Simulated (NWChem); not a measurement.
# C2HF3; SMILES FC=C(F)F

All runs: NWChem. Pople sets run with spherical d functions. Geometry: optimised at PBE0/def2-SVP. Lowest singlet excitation in solution, TDDFT at PBE0/6-31G* with SMD, three treatments of the solvent's response.

**Question.** Predict the results for solvent acetonitrile. Quantities: ground-state reaction field (eV); corrected reaction field (eV); vertical excitation model (eV).

**Answer.** 
- ground-state reaction field (eV): 7.45
- corrected reaction field (eV): 7.43
- vertical excitation model (eV): 7.42
